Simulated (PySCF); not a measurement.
# How the numerical set-up moves the result for GeH, part 2 of 4

PySCF 2.14.0; each run moves one setting of the base script, with the edits that it forces. Earlier steps stand in the parts before.

**4. Def2-svp**

Edit 2 changes basis set: cc-pvdz → def2-svp.

Input file input.py:

```python
from pyscf import gto, scf, mcscf

mol = gto.M(
    atom='Ge 0 0 0; H 0 0 1.702',
    basis='def2-svp',
    charge=0,
    spin=1,
    verbose=4,
)
mf = scf.ROHF(mol)
mf = mf.density_fit(auxbasis='def2-universal-jkfit')
mf.kernel()
mc = mcscf.CASCI(mf, 6, 7)
mc.kernel()
mc.analyze()
mf.dip_moment()
print('orbital energies (hartree):', mf.mo_energy[..., max(0, mol.nelec[1]-3):mol.nelec[0]+3].round(4))
```

Started as:

```bash
$ python input.py
```

Log:

```text
[... 14 set-up lines left out, the same as in an earlier log ...]
number of shells = 15
number of NR pGTOs = 81
number of NR cGTOs = 37
basis = def2-svp
[... 19 set-up lines left out, the same as in an earlier log ...]
init E= -2074.66686135014

WARN: HOMO -0.0573299995533174 >= LUMO -0.0573299995533264

cycle= 1 E= -2075.61263782957  delta_E= -0.946  |g|= 0.145  |ddm|= 0.99
  HOMO = -0.129274334083123  LUMO = -0.0103315967683746  gap/eV = 3.23660
cycle= 2 E= -2075.62227021342  delta_E= -0.00963  |g|= 0.08  |ddm|= 0.24
  HOMO = -0.113733455475773  LUMO = 0.00333505002911183  gap/eV = 3.18560
cycle= 3 E= -2075.62309134434  delta_E= -0.000821  |g|= 0.0144  |ddm|= 0.0498
  HOMO = -0.107722615138283  LUMO = 0.00865532275708736  gap/eV = 3.16680
cycle= 4 E= -2075.62320366896  delta_E= -0.000112  |g|= 0.00315  |ddm|= 0.0285
  HOMO = -0.108566366117707  LUMO = 0.00784792986232974  gap/eV = 3.16779
cycle= 5 E= -2075.62321048853  delta_E= -6.82e-06  |g|= 0.000366  |ddm|= 0.00907
  HOMO = -0.108652630375739  LUMO = 0.00776700724907764  gap/eV = 3.16794
cycle= 6 E= -2075.62321062092  delta_E= -1.32e-07  |g|= 6.96e-05  |ddm|= 0.00132
  HOMO = -0.10865480370203  LUMO = 0.00776661729322026  gap/eV = 3.16799
cycle= 7 E= -2075.62321062636  delta_E= -5.43e-09  |g|= 1.31e-05  |ddm|= 0.000244
  HOMO = -0.108653392678768  LUMO = 0.00776804997878378  gap/eV = 3.16799
cycle= 8 E= -2075.62321062652  delta_E= -1.61e-10  |g|= 7.92e-07  |ddm|= 4.02e-05
  HOMO = -0.108653339302656  LUMO = 0.00776810954292895  gap/eV = 3.16799
Extra cycle  E= -2075.62321062652  delta_E= -9.09e-13  |g|= 2.27e-07  |ddm|= 1.37e-06
converged SCF energy = -2075.62321062652

******** <class 'pyscf.mcscf.df.DFCASCI'> ********
CAS (4e+3e, 6o), ncore = 13, nvir = 18
natorb = False
canonicalization = True
sorting_mo_energy = False
******** <class 'pyscf.fci.direct_spin1.FCISolver'> ********
max. cycles = 200
conv_tol = 1e-08
davidson only = False
linear dependence = 1e-12
level shift = 0.001
max iter space = 12
nroots = 1
pspace_size = 400
spin = None
DFCASCI/DFCASSCF: density fitting for JK matrix and 2e integral transformation
Density matrix diagonal elements [1.99996632 1.9844641  1.9702945  1.00002772 0.02300167 0.02224568]
CASCI converged
CASCI E = -2075.63826144633  E(CI) = -14.4648660869875  S^2 = 0.7500000
Natural occ [1.99996646 1.98835268 1.96664062 1.00002758 0.02300167 0.02201098]
Natural orbital (expansion on meta-Lowdin AOs) in CAS space
               #1        #2        #3        #4        #5
0 Ge 1s         -0.00000  -0.00061  -0.00073   0.00000   0.00000
0 Ge 2s          0.00000   0.00238   0.00277  -0.00000  -0.00000
0 Ge 3s          0.00000   0.01235   0.01105   0.00000   0.00000
0 Ge 4s          0.00000   0.59727   0.75954   0.00000  -0.00000
0 Ge 5s         -0.00000  -0.01531   0.04860   0.00000  -0.00000
0 Ge 2px        -0.00003   0.00000  -0.00000   0.00072  -0.00022
0 Ge 2py        -0.00001  -0.00000  -0.00000   0.00026   0.00059
0 Ge 2pz        -0.00000   0.00033  -0.00041   0.00000  -0.00000
0 Ge 3px        -0.00249   0.00000  -0.00000  -0.00494   0.00189
0 Ge 3py        -0.00091  -0.00000   0.00000  -0.00180  -0.00518
0 Ge 3pz        -0.00000  -0.00310   0.00284  -0.00000   0.00000
0 Ge 4px         0.00017  -0.00000  -0.00000   0.93777  -0.33693
0 Ge 4py         0.00006   0.00000  -0.00000   0.34166   0.92478
0 Ge 4pz         0.00000   0.42513  -0.56740  -0.00000  -0.00000
0 Ge 5px        -0.00091  -0.00000   0.00000   0.05624  -0.06024
0 Ge 5py        -0.00033   0.00000   0.00000   0.02049   0.16534
0 Ge 5pz        -0.00000  -0.02837   0.00057  -0.00000  -0.00000
0 Ge 3dxy       -0.00000   0.00068   0.00072  -0.00000   0.00000
0 Ge 3dyz        0.34232  -0.00000   0.00000  -0.00004  -0.00047
0 Ge 3dz^2       0.00000  -0.00933   0.00377  -0.00000  -0.00000
0 Ge 3dxz        0.93957  -0.00000   0.00000  -0.00012   0.00017
0 Ge 3dx2-y2     0.00000   0.00081   0.00085   0.00000  -0.00000
0 Ge 4dxy        0.00000   0.00103   0.00060  -0.00000   0.00000
0 Ge 4dyz       -0.00076  -0.00000  -0.00000   0.00267   0.00580
0 Ge 4dz^2      -0.00000   0.04173  -0.03813  -0.00000   0.00000
0 Ge 4dxz       -0.00210   0.00000  -0.00000   0.00733  -0.00211
0 Ge 4dx2-y2     0.00000   0.00123   0.00071   0.00000  -0.00000
0 Ge 5dxy        0.00000   0.00124   0.00090  -0.00000   0.00000
0 Ge 5dyz       -0.00041   0.00000  -0.00000   0.00256   0.00605
0 Ge 5dz^2      -0.00000   0.02796  -0.02925  -0.00000   0.00000
0 Ge 5dxz       -0.00112   0.00000  -0.00000   0.00701  -0.00221
0 Ge 5dx2-y2    -0.00000   0.00148   0.00107   0.00000  -0.00000
1 H 1s           0.00000   0.67653  -0.30926  -0.00000   0.00000
1 H 2s          -0.00000  -0.00719  -0.02413  -0.00000   0.00000
1 H 2px          0.00136   0.00000  -0.00000   0.01084  -0.00460
1 H 2py          0.00049  -0.00000   0.00000   0.00395   0.01262
1 H 2pz         -0.00000  -0.03113   0.01022   0.00000   0.00000
               #6
0 Ge 1s          0.00029
0 Ge 2s         -0.00106
0 Ge 3s          0.00166
0 Ge 4s         -0.21851
0 Ge 5s         -0.01632
0 Ge 2px         0.00000
0 Ge 2py        -0.00000
0 Ge 2pz        -0.00036
0 Ge 3px        -0.00000
0 Ge 3py         0.00000
0 Ge 3pz         0.00273
0 Ge 4px         0.00000
0 Ge 4py        -0.00000
0 Ge 4pz        -0.63401
0 Ge 5px         0.00000
0 Ge 5py        -0.00000
0 Ge 5pz        -0.25006
0 Ge 3dxy       -0.00029
0 Ge 3dyz        0.00000
0 Ge 3dz^2      -0.00463
0 Ge 3dxz        0.00000
0 Ge 3dx2-y2    -0.00035
0 Ge 4dxy        0.00091
0 Ge 4dyz       -0.00000
0 Ge 4dz^2       0.08173
0 Ge 4dxz        0.00000
0 Ge 4dx2-y2     0.00108
0 Ge 5dxy        0.00066
0 Ge 5dyz       -0.00000
0 Ge 5dz^2       0.08917
0 Ge 5dxz        0.00000
0 Ge 5dx2-y2     0.00079
1 H 1s           0.57628
1 H 2s           0.37488
1 H 2px          0.00000
1 H 2py         -0.00000
1 H 2pz          0.01381
<mo_coeff-mcscf|mo_coeff-hf>  1      1        1.00000000
<mo_coeff-mcscf|mo_coeff-hf>  2      2        0.99999999
<mo_coeff-mcscf|mo_coeff-hf>  3      3        1.00000000
<mo_coeff-mcscf|mo_coeff-hf>  4      4        1.00000000
<mo_coeff-mcscf|mo_coeff-hf>  5      5        0.99999999
<mo_coeff-mcscf|mo_coeff-hf>  6      6        0.99999981
<mo_coeff-mcscf|mo_coeff-hf>  7      7        0.99999996
<mo_coeff-mcscf|mo_coeff-hf>  8      8        1.00000000
<mo_coeff-mcscf|mo_coeff-hf>  9      9        0.99999976
<mo_coeff-mcscf|mo_coeff-hf>  10     10       0.99996482
<mo_coeff-mcscf|mo_coeff-hf>  11     11       1.00000000
<mo_coeff-mcscf|mo_coeff-hf>  12     12       0.99999996
<mo_coeff-mcscf|mo_coeff-hf>  13     13       0.99996479
<mo_coeff-mcscf|mo_coeff-hf>  14     14       1.00000000
<mo_coeff-mcscf|mo_coeff-hf>  15     15       1.00000000
<mo_coeff-mcscf|mo_coeff-hf>  16     16       1.00000000
<mo_coeff-mcscf|mo_coeff-hf>  17     17       1.00000000
<mo_coeff-mcscf|mo_coeff-hf>  18     18       1.00000000
<mo_coeff-mcscf|mo_coeff-hf>  19     19       1.00000000
<mo_coeff-mcscf|mo_coeff-hf>  20     20       0.99999951
<mo_coeff-mcscf|mo_coeff-hf>  21     21       0.99999568
<mo_coeff-mcscf|mo_coeff-hf>  22     22       0.99999681
<mo_coeff-mcscf|mo_coeff-hf>  23     23       0.99999694
<mo_coeff-mcscf|mo_coeff-hf>  24     24       0.99999669
<mo_coeff-mcscf|mo_coeff-hf>  25     25       0.99999685
<mo_coeff-mcscf|mo_coeff-hf>  26     26       0.99999988
<mo_coeff-mcscf|mo_coeff-hf>  27     27       0.99999999
<mo_coeff-mcscf|mo_coeff-hf>  28     28       0.99999078
<mo_coeff-mcscf|mo_coeff-hf>  29     29       0.99999460
<mo_coeff-mcscf|mo_coeff-hf>  30     30       0.99999981
<mo_coeff-mcscf|mo_coeff-hf>  31     31       0.99999984
<mo_coeff-mcscf|mo_coeff-hf>  32     32       0.99999907
<mo_coeff-mcscf|mo_coeff-hf>  33     33       0.99999963
<mo_coeff-mcscf|mo_coeff-hf>  34     34       0.99999999
<mo_coeff-mcscf|mo_coeff-hf>  35     35       0.99999991
<mo_coeff-mcscf|mo_coeff-hf>  36     36       0.99999992
<mo_coeff-mcscf|mo_coeff-hf>  37     37       0.99999905
** Largest CI components **
  [alpha occ-orbitals] [beta occ-orbitals]            CI coefficient
  [0 1 2 3]            [0 1 2]                         0.988092156377
 ** Mulliken pop on meta-lowdin orthogonal AOs  **
 ** Mulliken pop  **
pop of  0 Ge 1s           2.00000
pop of  0 Ge 2s           1.99999
pop of  0 Ge 3s           1.99982
pop of  0 Ge 4s           1.84541
pop of  0 Ge 5s           0.00531
pop of  0 Ge 2px          2.00000
pop of  0 Ge 2py          2.00000
pop of  0 Ge 2pz          2.00000
pop of  0 Ge 3px          1.99994
pop of  0 Ge 3py          1.99989
pop of  0 Ge 3pz          1.99996
pop of  0 Ge 4px          0.88210
pop of  0 Ge 4py          0.13649
pop of  0 Ge 4pz          1.00144
pop of  0 Ge 5px          0.00327
pop of  0 Ge 5py          0.00109
pop of  0 Ge 5pz          0.00300
pop of  0 Ge 3dxy         1.99998
pop of  0 Ge 3dyz         1.99997
pop of  0 Ge 3dz^2        1.99985
pop of  0 Ge 3dxz         1.99995
pop of  0 Ge 3dx2-y2      1.99997
pop of  0 Ge 4dxy         0.00001
pop of  0 Ge 4dyz         0.00001
pop of  0 Ge 4dz^2        0.00648
pop of  0 Ge 4dxz         0.00006
pop of  0 Ge 4dx2-y2      0.00001
pop of  0 Ge 5dxy         0.00002
pop of  0 Ge 5dyz         0.00002
pop of  0 Ge 5dz^2        0.00343
pop of  0 Ge 5dxz         0.00005
pop of  0 Ge 5dx2-y2      0.00002
pop of  1 H 1s            1.10581
pop of  1 H 2s            0.00436
pop of  1 H 2px           0.00012
pop of  1 H 2py           0.00002
pop of  1 H 2pz           0.00216
 ** Mulliken atomic charges  **
charge of    0Ge =      0.11247
charge of    1H =     -0.11247
Mulliken spin population analysis on meta-Lowdin AOs:
 ** Mulliken pop on meta-lowdin orthogonal AOs  **
 ** Mulliken pop  **
pop of  0 Ge 1s           0.00000
pop of  0 Ge 2s           0.00000
pop of  0 Ge 3s          -0.00000
pop of  0 Ge 4s           0.01540
pop of  0 Ge 5s           0.00001
pop of  0 Ge 2px          0.00000
pop of  0 Ge 2py          0.00000
pop of  0 Ge 2pz          0.00000
pop of  0 Ge 3px          0.00002
pop of  0 Ge 3py          0.00000
pop of  0 Ge 3pz          0.00000
pop of  0 Ge 4px          0.87691
pop of  0 Ge 4py          0.11640
pop of  0 Ge 4pz          0.00818
pop of  0 Ge 5px          0.00315
pop of  0 Ge 5py          0.00042
pop of  0 Ge 5pz         -0.00040
pop of  0 Ge 3dxy         0.00000
pop of  0 Ge 3dyz         0.00000
pop of  0 Ge 3dz^2       -0.00000
pop of  0 Ge 3dxz         0.00001
pop of  0 Ge 3dx2-y2      0.00000
pop of  0 Ge 4dxy        -0.00000
pop of  0 Ge 4dyz         0.00001
pop of  0 Ge 4dz^2       -0.00013
pop of  0 Ge 4dxz         0.00005
pop of  0 Ge 4dx2-y2     -0.00000
pop of  0 Ge 5dxy        -0.00000
pop of  0 Ge 5dyz         0.00001
pop of  0 Ge 5dz^2       -0.00008
pop of  0 Ge 5dxz         0.00005
pop of  0 Ge 5dx2-y2     -0.00000
pop of  1 H 1s           -0.02083
pop of  1 H 2s            0.00066
pop of  1 H 2px           0.00012
pop of  1 H 2py           0.00002
pop of  1 H 2pz           0.00003
 ** Mulliken atomic charges  **
charge of    0Ge =     30.97999
charge of    1H =      1.02001
spop of 0 Ge 1s         0.00000
spop of 0 Ge 2s         0.00000
spop of 0 Ge 3s        -0.00000
spop of 0 Ge 4s         0.01540
spop of 0 Ge 5s         0.00001
spop of 0 Ge 2px        0.00000
spop of 0 Ge 2py        0.00000
spop of 0 Ge 2pz        0.00000
spop of 0 Ge 3px        0.00002
spop of 0 Ge 3py        0.00000
spop of 0 Ge 3pz        0.00000
spop of 0 Ge 4px        0.87691
spop of 0 Ge 4py        0.11640
spop of 0 Ge 4pz        0.00818
spop of 0 Ge 5px        0.00315
spop of 0 Ge 5py        0.00042
spop of 0 Ge 5pz       -0.00040
spop of 0 Ge 3dxy       0.00000
spop of 0 Ge 3dyz       0.00000
spop of 0 Ge 3dz^2     -0.00000
spop of 0 Ge 3dxz       0.00001
spop of 0 Ge 3dx2-y2    0.00000
spop of 0 Ge 4dxy      -0.00000
spop of 0 Ge 4dyz       0.00001
spop of 0 Ge 4dz^2     -0.00013
spop of 0 Ge 4dxz       0.00005
spop of 0 Ge 4dx2-y2   -0.00000
spop of 0 Ge 5dxy      -0.00000
spop of 0 Ge 5dyz       0.00001
spop of 0 Ge 5dz^2     -0.00008
spop of 0 Ge 5dxz       0.00005
spop of 0 Ge 5dx2-y2   -0.00000
spop of 1 H 1s         -0.02083
spop of 1 H 2s          0.00066
spop of 1 H 2px         0.00012
spop of 1 H 2py         0.00002
spop of 1 H 2pz         0.00003
Mulliken atomic spins:
spin of  0Ge =      1.02001
spin of  1H =     -0.02001
Dipole moment(X, Y, Z, Debye): -0.00000,  0.00000, -0.25208
orbital energies (hartree): [-1.6332 -0.6129 -0.3672 -0.1087  0.0078  0.1619  0.2731]
```

Wall time 0.74 s (1 thread, shared host).

Result: E(SCF) = -2075.623211 Eh (+6.3425 eV from the base), 8 cycles, E(CAS) − E(SCF) = -0.01505 Eh, μ = 0.25 D (of the SCF density).

Natural occupations of the active orbitals: 2.00, 1.99, 1.97, 1.00, 0.02, 0.02. All lie within 0.1 of a whole number.

(Continued in part 3 of 4.)
